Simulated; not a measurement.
# Na2Bi: further runs on a relaxed guess, part 2 of 3

Aim: for this structure of Na2Bi, see whether it has a gap, which orbitals make up the states near it and how charge is shared, tighten the relaxation, compute its phonons and repeat the electronic structure at other levels of theory.

DFT PBE, scalar-relativistic, plane waves, PAW.

## (3) A stricter relaxation, on the response runs' mesh and smearing

File input.yaml:

```yaml
crystal:
  lattice:
    - [5.2290799793, -2.4515656338, -0.073443437]
    - [5.2290799793, 2.4515656338, -0.073443437]
    - [-1.2017359271, 0.0, 3.4151169526]
  atoms:
    - { symbol: Na, position: [0.3397223023, 0.3397223023, 0.3396609083] }
    - { symbol: Na, position: [0.6602776977, 0.6602776977, 0.6603390917] }
    - { symbol: Bi, position: [0.0, 0.0, 0.0] }
basis:
  ecutwfc: 420
kpoints:
  mp_grid: { grid: [10, 10, 14] }
hamiltonian:
  xc: pbe
scf:
  occupations: { method: fermi_dirac, width: 0.15 }
output:
  forces: true
  stress: true
  eigenvalues: true
relax:
  adjacent_minimum: "off"
  f_tol: 0.001
  max_steps: 60
  cell: { stress_tol: 0.01 }
```

Launch:

```
$ dft run input.yaml --threads 1 --pin off --max-ram 3072MiB --backend cpu --events-out ev --progress --plain --runs-dir out
```

What it wrote:

```text
Warning: RAYON_NUM_THREADS=1 ignored (pool sized by the plan → 1); use --threads N
Engine: dft, aarch64-unknown-linux-gnu
Pseudopotentials: kind: paw
Pseudopotential: Na, paw, valence charge 9, recommended cutoff 420 eV (normal), Na.paw
Pseudopotential: Bi, paw, valence charge 15, recommended cutoff 420 eV (normal), Bi.paw
Functional definition: PBE
  parameter kappa = 0.804
  parameter beta = 0.06672455060314922
  exchange = pbe_x(kappa = kappa, mu = beta*pi^2/3)
  correlation = pbe_c(beta = beta)
Crystal: 3 atoms, lattice volume = 87.127 Å³
Basis set: ecut = 420 eV, 1703 PW (Γ), exchange–correlation on 80×80×50 points (8 copies of the dense FFT grid, shifted against one another)
Bands: 21, of which v1, the nominal top of the filled ones, is band 17 counted from 1 (16 counted from 0)
Symmetry: 4 space group operations
Space group: C2/m (ITA 12), of the structure as read, at distance tolerance 4.4e-5 Å
k-points: 392 of 1400
Non-local potential: Na, projectors of the file, l = 0: 3, l = 1: 2, l = 2: 1
Non-local potential: Bi, projectors of the file, l = 0: 2, l = 1: 2, l = 2: 2, l = 3: 2
PAW form: soft (Blöchl's): semilocal exchange-correlation on the pseudo side does not see the compensation charge
PAW one-centre angular grid: Na, 110 points (default); XC on 64 Gauss nodes
PAW one-centre angular grid: Bi, 590 points (default); XC on 64 Gauss nodes
Initial density: superposition of atomic densities (neutral atoms: chi_scale 0, normalization atom), corrected by the library's trained network
Initial wavefunctions: pseudopotential atomic-orbital guess
Functional: x = pbe(κ = 0.804, μ = 0.2195149727645171), c = pbe(β = 0.06672455060314922)
SCF iter   1: F=—  HF=-15370.455993 eV  |F-HF|=—  |Δ(HF+E_count)|=         —  Δρ=1.62e-3  dr2=3.16e-3  ethr=1.77e-3  ⟨swp⟩=5.8  Hψ=36301  notcnv=0
preconditioner: auto → Kerker (q_TF=auto, 2.321 Å⁻¹)  [metal: Δε(μ)=0.016 eV  Ē_g=7.718 eV  σ=0.150 eV  W_gap=0.03  n_scr=18 (ndim 8)  ℏωp=10.5 eV  f_vac=0.000  D(μ)=0.87/eV (n_scr^D=2)]
SCF iter   2: F=—  HF=-15370.454214 eV  |F-HF|=—  |Δ(HF+E_count)|=   1.78e-3  Δρ=1.07e-3  dr2=1.79e-3  ethr=9.59e-6  ⟨swp⟩=2.5  Hψ=16515  notcnv=0
SCF iter   3: F=—  HF=-15370.454162 eV  |F-HF|=—  |Δ(HF+E_count)|=   5.17e-5  Δρ=4.64e-4  dr2=1.86e-4  ethr=5.43e-6  ⟨swp⟩=3.0  Hψ=14022  notcnv=0
SCF iter   4: F=—  HF=-15370.454102 eV  |F-HF|=—  |Δ(HF+E_count)|=   5.98e-5  Δρ=1.93e-4  dr2=3.39e-5  ethr=5.63e-7  ⟨swp⟩=3.0  Hψ=14843  notcnv=0
SCF iter   5: F=—  HF=-15370.454101 eV  |F-HF|=—  |Δ(HF+E_count)|=   1.14e-6  Δρ=5.94e-5  dr2=4.85e-6  ethr=1.03e-7  ⟨swp⟩=2.0  Hψ=11605  notcnv=0
SCF iter   6: F=—  HF=-15370.454101 eV  |F-HF|=—  |Δ(HF+E_count)|=   2.98e-7  Δρ=4.12e-5  dr2=1.25e-6  ethr=1.47e-8  ⟨swp⟩=3.0  Hψ=14234  notcnv=0
SCF iter   7: F=-15370.454100 eV  HF=-15370.454100 eV  |F-HF|=1.74e-8  |Δ(HF+E_count)|=   5.92e-7  Δρ=6.45e-6  dr2=3.77e-8  ethr=3.03e-10  ⟨swp⟩=4.1  Hψ=37707  notcnv=0
SCF 1 converged in 7 iterations: F = -15370.454100 eV  dr2 = 3.77e-8
relax step   1: F+E_penalty+E_count = -15370.45410029 eV  Δ(F+E_penalty+E_count) = +0.000e0 eV  max|allowed force component| = 3.107e-3 eV/Å  Δτ_max = 0.0000 Å  P = +0.070 GPa  Ω = 87.127 Å³  (7 SCF iters, dr2 threshold 1.00e-7 eV, accepted)
Crystal: 3 atoms, lattice volume = 87.288 Å³
Basis set: ecut = 420 eV, 1707 PW (Γ), exchange–correlation on 80×80×50 points (8 copies of the dense FFT grid, shifted against one another)
Initial density: handed on by an earlier stage of this run
Initial wavefunctions: those handed on with the density
iter 1 solved again at ethr=2.35e-8 eV; its pass at ethr=3.10e-3 eV (dr2=7.77e-6 eV) is discarded
SCF iter   1: F=—  HF=-15370.454190 eV  |F-HF|=—  |Δ(HF+E_count)|=         —  Δρ=7.38e-5  dr2=5.65e-6  ethr=2.35e-8  ⟨swp⟩=3.0  Hψ=47626  notcnv=0
preconditioner: auto → Kerker (q_TF=auto, 2.320 Å⁻¹)  [metal: Δε(μ)=0.015 eV  Ē_g=5.371 eV  σ=0.150 eV  W_gap=0.03  n_scr=18 (ndim 8)  ℏωp=8.9 eV  f_vac=0.000  D(μ)=0.89/eV (n_scr^D=2)]
SCF iter   2: F=—  HF=-15370.454197 eV  |F-HF|=—  |Δ(HF+E_count)|=   7.55e-6  Δρ=4.22e-5  dr2=2.13e-6  ethr=1.71e-8  ⟨swp⟩=1.1  Hψ=8297  notcnv=0
SCF iter   3: F=—  HF=-15370.454196 eV  |F-HF|=—  |Δ(HF+E_count)|=   5.90e-7  Δρ=8.71e-6  dr2=1.35e-7  ethr=6.44e-9  ⟨swp⟩=2.0  Hψ=9204  notcnv=0
SCF iter   4: F=-15370.454196 eV  HF=-15370.454196 eV  |F-HF|=3.25e-9  |Δ(HF+E_count)|=   1.93e-8  Δρ=3.93e-6  dr2=2.52e-8  ethr=1.39e-10  ⟨swp⟩=5.9  Hψ=34549  notcnv=0
SCF 2 converged in 4 iterations: F = -15370.454196 eV  dr2 = 2.52e-8
relax step   2: F+E_penalty+E_count = -15370.45419647 eV  Δ(F+E_penalty+E_count) = -9.618e-5 eV  max|allowed force component| = 7.104e-4 eV/Å  Δτ_max = 0.0007 Å  P = +0.030 GPa  Ω = 87.288 Å³  energy of the carried Pulay correction = -1.229e-5 eV  (4 SCF iters, dr2 threshold 4.59e-8 eV, accepted)
Crystal: 3 atoms, lattice volume = 87.431 Å³
iter 1 solved again at ethr=2.97e-8 eV; its pass at ethr=3.10e-3 eV (dr2=9.79e-6 eV) is discarded
SCF iter   1: F=—  HF=-15370.454220 eV  |F-HF|=—  |Δ(HF+E_count)|=         —  Δρ=6.70e-5  dr2=5.59e-6  ethr=2.97e-8  ⟨swp⟩=3.0  Hψ=47579  notcnv=0
preconditioner: auto → Kerker (q_TF=auto, 2.319 Å⁻¹)  [metal: Δε(μ)=0.016 eV  Ē_g=5.365 eV  σ=0.150 eV  W_gap=0.03  n_scr=18 (ndim 8)  ℏωp=8.9 eV  f_vac=0.000  D(μ)=0.89/eV (n_scr^D=2)]
SCF iter   2: F=—  HF=-15370.454228 eV  |F-HF|=—  |Δ(HF+E_count)|=   7.66e-6  Δρ=4.00e-5  dr2=2.33e-6  ethr=1.69e-8  ⟨swp⟩=1.0  Hψ=8249  notcnv=0
SCF iter   3: F=—  HF=-15370.454227 eV  |F-HF|=—  |Δ(HF+E_count)|=   5.40e-7  Δρ=1.09e-5  dr2=2.97e-7  ethr=7.05e-9  ⟨swp⟩=2.0  Hψ=9220  notcnv=0
SCF iter   4: F=—  HF=-15370.454227 eV  |F-HF|=—  |Δ(HF+E_count)|=   3.75e-8  Δρ=5.50e-6  dr2=8.23e-8  ethr=8.99e-10  ⟨swp⟩=2.5  Hψ=13347  notcnv=0
SCF iter   5: F=-15370.454227 eV  HF=-15370.454227 eV  |F-HF|=6.66e-9  |Δ(HF+E_count)|=   1.36e-8  Δρ=2.05e-6  dr2=9.22e-9  ethr=3.84e-11  ⟨swp⟩=4.1  Hψ=34378  notcnv=0
SCF 3 converged in 5 iterations: F = -15370.454227 eV  dr2 = 9.22e-9
relax step   3: F+E_penalty+E_count = -15370.45422726 eV  Δ(F+E_penalty+E_count) = -3.079e-5 eV  max|allowed force component| = 5.053e-5 eV/Å  Δτ_max = 0.0001 Å  P = -0.005 GPa  Ω = 87.431 Å³  energy of the carried Pulay correction = -2.315e-5 eV  (5 SCF iters, dr2 threshold 1.27e-8 eV, accepted)
Crystal: 3 atoms, lattice volume = 87.426 Å³
iter 1 solved again at ethr=2.03e-9 eV; its pass at ethr=3.10e-3 eV (dr2=6.69e-7 eV) is discarded
SCF iter   1: F=—  HF=-15370.454221 eV  |F-HF|=—  |Δ(HF+E_count)|=         —  Δρ=1.49e-5  dr2=2.06e-7  ethr=2.03e-9  ⟨swp⟩=3.0  Hψ=46336  notcnv=0
SCF iter   2: F=—  HF=-15370.454230 eV  |F-HF|=—  |Δ(HF+E_count)|=   8.62e-6  Δρ=9.06e-6  dr2=8.81e-8  ethr=6.23e-10  ⟨swp⟩=2.0  Hψ=13843  notcnv=0
SCF iter   3: F=—  HF=-15370.454230 eV  |F-HF|=—  |Δ(HF+E_count)|=   1.40e-8  Δρ=1.53e-6  dr2=5.13e-9  ethr=2.67e-10  ⟨swp⟩=2.0  Hψ=9630  notcnv=0
SCF iter   4: F=—  HF=-15370.454230 eV  |F-HF|=—  |Δ(HF+E_count)|=  3.42e-10  Δρ=6.06e-7  dr2=1.02e-9  ethr=1.56e-11  ⟨swp⟩=2.0  Hψ=9709  notcnv=0
SCF iter   5: F=-15370.454230 eV  HF=-15370.454230 eV  |F-HF|=2.91e-11  |Δ(HF+E_count)|=  3.02e-10  Δρ=2.75e-7  dr2=7.32e-11  ethr=1.99e-12  ⟨swp⟩=4.7  Hψ=27851  notcnv=0
SCF 4 converged in 5 iterations: F = -15370.454230 eV  dr2 = 7.32e-11
relax step   4: F+E_penalty+E_count = -15370.45423001 eV  Δ(F+E_penalty+E_count) = -2.747e-6 eV  max|allowed force component| = 1.462e-4 eV/Å  Δτ_max = 0.0001 Å  P = -0.003 GPa  Ω = 87.426 Å³  energy of the carried Pulay correction = -2.275e-5 eV  (5 SCF iters, dr2 threshold 6.57e-10 eV, accepted)
Initial wavefunctions: pseudopotential atomic-orbital guess (no wavefunctions were taken with the density)
iter 1 solved again at ethr=3.03e-7 eV; its pass at ethr=3.10e-3 eV (dr2=1.00e-4 eV) is discarded
SCF iter   1: F=—  HF=-15370.454078 eV  |F-HF|=—  |Δ(HF+E_count)|=         —  Δρ=1.02e-4  dr2=1.92e-7  ethr=3.03e-7  ⟨swp⟩=3.6  Hψ=59411  notcnv=0
SCF iter   2: F=—  HF=-15370.454210 eV  |F-HF|=—  |Δ(HF+E_count)|=   1.32e-4  Δρ=5.18e-5  dr2=4.90e-8  ethr=5.83e-10  ⟨swp⟩=2.5  Hψ=16029  notcnv=0
SCF iter   3: F=—  HF=-15370.454253 eV  |F-HF|=—  |Δ(HF+E_count)|=   4.27e-5  Δρ=9.34e-7  dr2=2.02e-10  ethr=1.48e-10  ⟨swp⟩=2.0  Hψ=13787  notcnv=0
SCF iter   4: F=—  HF=-15370.454253 eV  |F-HF|=—  |Δ(HF+E_count)|=   7.72e-9  Δρ=2.43e-7  dr2=4.93e-11  ethr=1.00e-12  ⟨swp⟩=2.0  Hψ=13934  notcnv=0
SCF iter   5: F=—  HF=-15370.454253 eV  |F-HF|=—  |Δ(HF+E_count)|=  6.73e-11  Δρ=1.08e-7  dr2=1.31e-11  ethr=1.00e-12  ⟨swp⟩=1.0  Hψ=8232  notcnv=0
SCF iter   6: F=-15370.454253 eV  HF=-15370.454253 eV  |F-HF|=1.82e-12  |Δ(HF+E_count)|=  1.46e-11  Δρ=2.41e-8  dr2=5.44e-13  ethr=1.00e-12  ⟨swp⟩=5.1  Hψ=38919  notcnv=0
SCF 5 converged in 6 iterations: F = -15370.454253 eV  dr2 = 5.44e-13
relax step   5: F+E_penalty+E_count = -15370.45425256 eV  Δ(F+E_penalty+E_count) = -2.255e-5 eV  max|allowed force component| = 1.436e-4 eV/Å  Δτ_max = 0.0000 Å  P = -0.004 GPa  Ω = 87.426 Å³  stress off target by 9.57e-3 GPa  SCF on the basis re-selected at this cell (its energy is not comparable with the rows above)  (6 SCF iters)
basis re-selected at this cell: Δ(F+E_penalty+E_count) = -2.255e-5 eV, ΔP = -0.000 GPa vs the last step (what re-selecting the basis moved, of the pressure what is left beyond the Pulay correction that the steps carried, after the strain that the cell walked since its last selection, with what the two solves' SCF thresholds leave and, on support functions, any second-order correction that the steps lacked; it is no measure of the basis error at this ecutwfc). This SCF's stress stands 9.57e-3 GPa from its target on what of the cell is left free (relax.cell.stress_tol is 1.00e-2 GPa) and its largest allowed force component is 1.44e-4 eV/Å (relax.f_tol is 1.00e-3 eV/Å): within both
SCF converged after 6 iterations
Free energy (F): -15370.454253 eV
Harris-Foulkes:  -15370.454253 eV  (|F-HF|=1.82e-12)
Internal energy: -15370.388397 eV  (E = F + TS)
E sigma→0 (E₀):  -15370.421325 eV
Entropy (-TS):   -0.065856 eV (-21.952 meV/atom)
Fermi energy:    5.575889 eV
--- Per-component energies (eV) ---
  E_band       = -566.628600
  E_kinetic    = 544.344666
  E_local      = -4224.334397  (includes V_loc(G=0)·N_el)
  E_nonlocal   = 788.597066
  E_hartree    = 1467.355812
  E_xc         = -228.641053
  E_vxc        = -243.827608  (∫ρ·V_xc dr)
  E_paw        = -11189.885633  (= ΣΔE_a)
  E_vpaw       = -366.119448  (= ΣTr[D̂ρ^β])
  E_aug_tail   = -0.000505  (compensation charges beyond the density's cutoff)
  E_ewald      = -2527.824352
  E_smearing   = -0.065856  (= −TS)
  E_closure    = 0.000000  (closes the sum)
  Σ components = -15370.454253   (vs F -15370.454253, Δ=0.00e0)
--- Forces (eV/Å), atoms counted from 1 ---
  atom   1  Na    -0.00014363     0.00000000    -0.00004615
  atom   2  Na     0.00014363    -0.00000000     0.00004615
  atom   3  Bi    -0.00000000     0.00000000    -0.00000000
  max |Σ_I F_I| component: 2.71e-20 eV/Å
--- Stress (GPa, compression-positive) ---
       -0.001101       0.000000       0.000787
        0.000000      -0.000578      -0.000000
        0.000787      -0.000000      -0.009499
  P = ⅓ Tr σ = -0.0037 GPa (-0.037 kbar)
--- Band table (eV; the first three rows and the last of 392) ---
  k-point 0: bands = ["-46.9461", "-46.9400", "-18.8997", "-18.8725", "-18.8614", "-18.8536", "-18.8482", "-18.8374", "-16.4859", "-16.4073", "-16.3778", "-16.3192", "-16.3188", "-5.0021", "4.3761", "4.8914", "5.3781", "8.4629", "8.6254", "9.3154", "10.3635"]
  k-point 1: bands = ["-46.9459", "-46.9401", "-18.8993", "-18.8720", "-18.8628", "-18.8550", "-18.8484", "-18.8374", "-16.4807", "-16.4088", "-16.3794", "-16.3191", "-16.3187", "-4.9578", "4.3342", "4.9366", "5.4963", "8.0607", "8.5328", "9.3829", "10.4265"]
  k-point 2: bands = ["-46.9457", "-46.9401", "-18.8983", "-18.8707", "-18.8666", "-18.8586", "-18.8489", "-18.8375", "-16.4661", "-16.4131", "-16.3839", "-16.3189", "-16.3183", "-4.8281", "4.2661", "5.0687", "5.6777", "7.1522", "8.6234", "9.5851", "10.5289"]
  k-point 391: bands = ["-46.9437", "-46.9405", "-18.8958", "-18.8895", "-18.8742", "-18.8610", "-18.8540", "-18.8394", "-16.4383", "-16.4101", "-16.3810", "-16.3174", "-16.3156", "-3.8224", "2.5276", "4.9025", "6.1209", "7.2436", "9.8246", "10.5496", "10.5648"]
--- Relaxed structure (4 steps of the walk, 4 accepted, 1 SCFs on fresh bases) ---
  F+E_penalty+E_count = -15370.45425256 eV   max|allowed force component| = 1.436e-4 eV/Å   (the final SCF, on the basis selected at the relaxed cell)
  cell:  # Å, volume = 87.4255 Å³
    - [5.226593535067262, -2.4609339896589524, -0.07696134440596736]
    - [5.226593535067262, 2.4609339896589524, -0.07696134440596736]
    - [-1.2034462901362863, 2.490953718109338e-19, 3.416238778423667]
  atoms:
    - { symbol: Na, position: [0.3397955369969592, 0.3397955369969592, 0.339783265858117] }
    - { symbol: Na, position: [0.6602044630030406, 0.6602044630030406, 0.6602167341418831] }
    - { symbol: Bi, position: [-6.110249614634694e-22, -6.110249614634694e-22, -5.3174717020427794e-21] }
```

Run time: 2.4 min. Hardware: 1 thread of Arm Neoverse V2, shared host; peak memory 0.8 GiB.

Relaxation path:

```csv
step,energy from step 1 (eV/cell),largest force component (eV/Å),pressure (GPa),volume (Å³)
1,0.0000,0.0031,0.07,87.13
2,-0.0001,0.0007,0.03,87.29
3,-0.0001,0.0001,0.00,87.43
4,-0.0001,0.0001,0.00,87.43
5,-0.0002,0.0001,0.00,87.43
```

Step 1 is the start. Step 5 repeats the geometry before it on a plane-wave basis chosen anew for that cell, so its energy need not be comparable with the rows above.

Lengths and angles in the start's conventional setting:

|  | before | after | change |
| --- | --- | --- | --- |
| a (Å) | 3.620 | 3.622 | 0.0 % |
| b (Å) | 4.903 | 4.922 | +0.4 % |
| c (Å) | 9.816 | 9.808 | -0.1 % |
| β (°) | 89.94 | 89.98 | 0.0 % |
| volume (Å³/atom) | 29.04 | 29.14 | +0.3 % |
| shortest distance (Å) | 3.147 | 3.143 | -0.1 % |
| space group (0.01 Å) | Immm | Immm | same |

## (4) Phonons on a q mesh

File input.yaml:

```yaml
crystal:
  lattice:
    - [5.2265935351, -2.4609339897, -0.0769613444]
    - [5.2265935351, 2.4609339897, -0.0769613444]
    - [-1.2034462901, 0.0, 3.4162387784]
  atoms:
    - { symbol: Na, position: [0.339795537, 0.339795537, 0.3397832659] }
    - { symbol: Na, position: [0.660204463, 0.660204463, 0.6602167341] }
    - { symbol: Bi, position: [0.0, 0.0, 0.0] }
basis:
  ecutwfc: 420
kpoints:
  mp_grid: { grid: [10, 10, 14] }
hamiltonian:
  xc: pbe
scf:
  occupations: { method: fermi_dirac, width: 0.15 }
output:
  eigenvalues: true
phonons:
  method: dfpt
  eigenvectors: true
  qmesh: [2, 2, 2]
  temperatures: { t_max: 1000, t_step: 100 }
  qpath:
    path:
      - [[0.0, 0.0, 0.0], [-0.31295396, 0.31295396, 0.0]]
      - [[-0.68704604, -0.31295396, 0.0], [-0.5, -0.5, 0.0], [0.0, 0.0, 0.0], [-0.5, -0.5, 0.5], [-0.74993625, -0.25006375, 0.5]]
      - [[-0.25006375, 0.25006375, 0.5], [0.0, 0.0, 0.5], [0.0, 0.0, 0.0]]
      - [[-0.5, 0.0, 0.5], [0.0, 0.0, 0.0], [-0.5, 0.0, 0.0]]
    npoints: 8
```

Launch:

```
$ dft run input.yaml --threads 1 --pin off --max-ram 3072MiB --backend cpu --events-out ev --progress --plain --runs-dir out
```

What it wrote:

```text
Warning: RAYON_NUM_THREADS=1 ignored (pool sized by the plan → 1); use --threads N
Engine: dft, aarch64-unknown-linux-gnu
Pseudopotentials: kind: paw
Pseudopotential: Na, paw, valence charge 9, recommended cutoff 420 eV (normal), Na.paw
Pseudopotential: Bi, paw, valence charge 15, recommended cutoff 420 eV (normal), Bi.paw
Functional definition: PBE
  parameter kappa = 0.804
  parameter beta = 0.06672455060314922
  exchange = pbe_x(kappa = kappa, mu = beta*pi^2/3)
  correlation = pbe_c(beta = beta)
Crystal: 3 atoms, lattice volume = 87.426 Å³
Basis set: ecut = 420 eV, 1707 PW (Γ), exchange–correlation on 80×80×50 points (8 copies of the dense FFT grid, shifted against one another)
Bands: 21, of which v1, the nominal top of the filled ones, is band 17 counted from 1 (16 counted from 0)
Symmetry: 4 space group operations
k-points: 392 of 1400
Non-local potential: Na, projectors of the file, l = 0: 3, l = 1: 2, l = 2: 1
Non-local potential: Bi, projectors of the file, l = 0: 2, l = 1: 2, l = 2: 2, l = 3: 2
PAW form: soft (Blöchl's): semilocal exchange-correlation on the pseudo side does not see the compensation charge
PAW one-centre angular grid: Na, 110 points (default); XC on 64 Gauss nodes
PAW one-centre angular grid: Bi, 590 points (default); XC on 64 Gauss nodes
Initial density: superposition of atomic densities (neutral atoms: chi_scale 0, normalization atom), corrected by the library's trained network
Initial wavefunctions: pseudopotential atomic-orbital guess
Functional: x = pbe(κ = 0.804, μ = 0.2195149727645171), c = pbe(β = 0.06672455060314922)
SCF iter   1: F=—  HF=-15370.456179 eV  |F-HF|=—  |Δ(HF+E_count)|=         —  Δρ=1.60e-3  dr2=3.11e-3  ethr=1.77e-3  ⟨swp⟩=5.8  Hψ=36312  notcnv=0
preconditioner: auto → Kerker (q_TF=auto, 2.319 Å⁻¹)  [metal: Δε(μ)=0.017 eV  Ē_g=5.357 eV  σ=0.150 eV  W_gap=0.03  n_scr=18 (ndim 8)  ℏωp=8.9 eV  f_vac=0.000  D(μ)=0.88/eV (n_scr^D=2)]
SCF iter   2: F=—  HF=-15370.454400 eV  |F-HF|=—  |Δ(HF+E_count)|=   1.78e-3  Δρ=1.05e-3  dr2=1.76e-3  ethr=9.43e-6  ⟨swp⟩=2.6  Hψ=17419  notcnv=0
SCF iter   3: F=—  HF=-15370.454329 eV  |F-HF|=—  |Δ(HF+E_count)|=   7.14e-5  Δρ=4.60e-4  dr2=1.87e-4  ethr=5.34e-6  ⟨swp⟩=3.0  Hψ=14062  notcnv=0
SCF iter   4: F=—  HF=-15370.454267 eV  |F-HF|=—  |Δ(HF+E_count)|=   6.13e-5  Δρ=1.91e-4  dr2=3.32e-5  ethr=5.66e-7  ⟨swp⟩=3.0  Hψ=14819  notcnv=0
SCF iter   5: F=—  HF=-15370.454258 eV  |F-HF|=—  |Δ(HF+E_count)|=   9.27e-6  Δρ=5.79e-5  dr2=4.69e-6  ethr=1.01e-7  ⟨swp⟩=2.0  Hψ=11620  notcnv=0
SCF iter   6: F=—  HF=-15370.454253 eV  |F-HF|=—  |Δ(HF+E_count)|=   5.07e-6  Δρ=4.06e-5  dr2=1.20e-6  ethr=1.42e-8  ⟨swp⟩=3.0  Hψ=14509  notcnv=0
SCF iter   7: F=—  HF=-15370.454253 eV  |F-HF|=—  |Δ(HF+E_count)|=   2.90e-7  Δρ=6.26e-6  dr2=3.45e-8  ethr=3.64e-9  ⟨swp⟩=2.0  Hψ=13577  notcnv=0
SCF iter   8: F=—  HF=-15370.454253 eV  |F-HF|=—  |Δ(HF+E_count)|=   2.46e-9  Δρ=7.86e-7  dr2=7.67e-10  ethr=1.05e-10  ⟨swp⟩=2.0  Hψ=11646  notcnv=0
SCF iter   9: F=—  HF=-15370.454253 eV  |F-HF|=—  |Δ(HF+E_count)|=  4.93e-10  Δρ=2.82e-7  dr2=8.38e-11  ethr=2.32e-12  ⟨swp⟩=2.0  Hψ=9626  notcnv=0
SCF iter  10: F=-15370.454253 eV  HF=-15370.454253 eV  |F-HF|=5.46e-12  |Δ(HF+E_count)|=  3.82e-11  Δρ=5.61e-8  dr2=3.70e-12  ethr=1.00e-12  ⟨swp⟩=6.1  Hψ=37190  notcnv=0
SCF 1 converged in 10 iterations: F = -15370.454253 eV  dr2 = 3.70e-12
phonons: the bands overlap, so this run is a metal and interpolates without the dipole-dipole term. If the crystal is really an insulator or semiconductor, its LO-TO splitting is missing
NSCF: frozen V_eff on 392 k-points
WARN: eigensolver did not converge in 14 slots of this pass, the one above among them; of largest residual over every band (k=157): 1 band(s) unlocked (lowest unlocked band 20, counted from 0; max residual 5.49e-5 eV among the unlocked bands, 5.49e-5 eV over every band); of lowest unlocked band (k=49): band 20
NSCF: frozen V_eff on 392 k-points
DFPT response loops at q = (0, 0, 0) (fractional): preconditioner auto → Kerker (q_TF=auto, 2.319 Å⁻¹) (partly filled bands, converged f_vac=0.000); β = 1.00, the filter's whole step (`scf.mixing.beta` (0.50) is not read by the response loops under this deck's `scf.mixing.preconditioner`; to damp them name `kerker` or `kerker_dos`, under which they read `scf.mixing.beta`, and type it under 1.00, their step now; both keys bind the ground state too); Broyden in place of MSR1
NSCF: frozen V_eff on 784 k-points
DFPT response loops at q = (0, 0, -0.5) (fractional): mixed as the last ones told, above
NSCF: frozen V_eff on 1408 k-points
DFPT response loops at q = (0, -0.5, 0) (fractional): mixed as the last ones told, above
phonons.qmesh, q = [0.0000, -0.5000, 0.0000]: its response loops start from zero, take more passes and end by a threshold: the memory limit or budget leaves too little room for the subspace of the ground state's own states beside the solves, or none could be made (phonons.method)
```

Wall time 23 min (1 thread of Arm Neoverse V2, shared host).

It was stopped at the time limit.

(Continued in part 3 of 3.)
